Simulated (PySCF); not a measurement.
# CoBr2 from a short PySCF script

Aim: a converged result for CoBr2 from a short script.

Method: method and basis as typed in the script; program: PySCF 2.14.0.

3 further runs of the same task are left out: 3 that didn't finish.

## (1) Starting geometry


Bond lengths: Co1–Br2 2.239 Å, Co1–Br3 2.239 Å. Angles: Br2–Co1–Br3 180.0°.

## (2) The run

Input file input.py:

```python
from pyscf import gto, scf, mp

mol = gto.M(
    atom='Co 0 0 0; Br 2.2389 0 0; Br -2.2389 0 0',
    basis='cc-pvdz',
    charge=0,
    spin=4,
    verbose=4,
)
mf = scf.UHF(mol)
mf = mf.density_fit(auxbasis='def2-universal-jkfit')
mf.kernel()
mp.MP2(mf, frozen=23).kernel()
mf.dip_moment()
print('orbital energies (hartree):', [e[max(0, n-3):n+3].round(4) for e, n in zip(mf.mo_energy, mol.nelec)])
```

The run is started by

```console
$ OMP_NUM_THREADS=1 python input.py
```

Standard output:

```text
RuntimeError: Electron number 97 and spin 4 are not consistent
Note mol.spin = 2S = Nalpha - Nbeta, not 2S+1
```

Wall time 0.97 s (1 thread of Arm Neoverse N1, shared host).

## (3) Diagnosis

The run stopped before any cycle. The electron count and spin=4 don't fit together (2S must have the parity of the electron number and can't exceed it), so the molecule can't be built.

## (4) Second try

Changes to input.py since step 2:

```diff
@@ -6,3 +6,3 @@
     charge=0,
-    spin=4,
+    spin=3,
     verbose=4,
```

The run is started by

```console
$ OMP_NUM_THREADS=1 python input.py
```

The end of its log:

```text
[... earlier lines left out ...]
nocc = (np.int64(27), np.int64(24)), nmo = (74, 74)
frozen orbitals 23
E(DFUMP2) = -6526.91610865194  E_corr = -0.783763539013606
E(SCS-DFUMP2) = -6526.84069810757  E_corr = -0.70835299464325
E_corr(same-spin) = -0.267880675584319
E_corr(oppo-spin) = -0.515882863429287
Dipole moment(X, Y, Z, Debye): -0.00000,  0.00000, -0.00000
orbital energies (hartree): [array([-0.4529, -0.4288, -0.4236,  0.0642,  0.0867,  0.0928]), array([-0.3815, -0.3709, -0.3021, -0.1839,  0.072 ,  0.0913])]
```

It took 14 s on 1 thread of Arm Neoverse N1, shared host; peak memory 0.18 GiB.

## (5) Summary of results

| quantity | value |
| --- | --- |
| first try | stops with RuntimeError (Electron number 97 and spin 4 are not consistent) |
| edit | spin (2S): 4 → 3 |
| second try | E(SCF) = -6526.132345 Eh, E(MP2) − E(SCF) = -0.78376 Eh, ⟨S²⟩ = 3.784, μ = 0.00 D (of the SCF density) |

In words: The second script converges. No search for the lowest state was made; open d or f shells can end in a higher solution. The quartet is typed in the script; nothing here shows that it is the ground state.
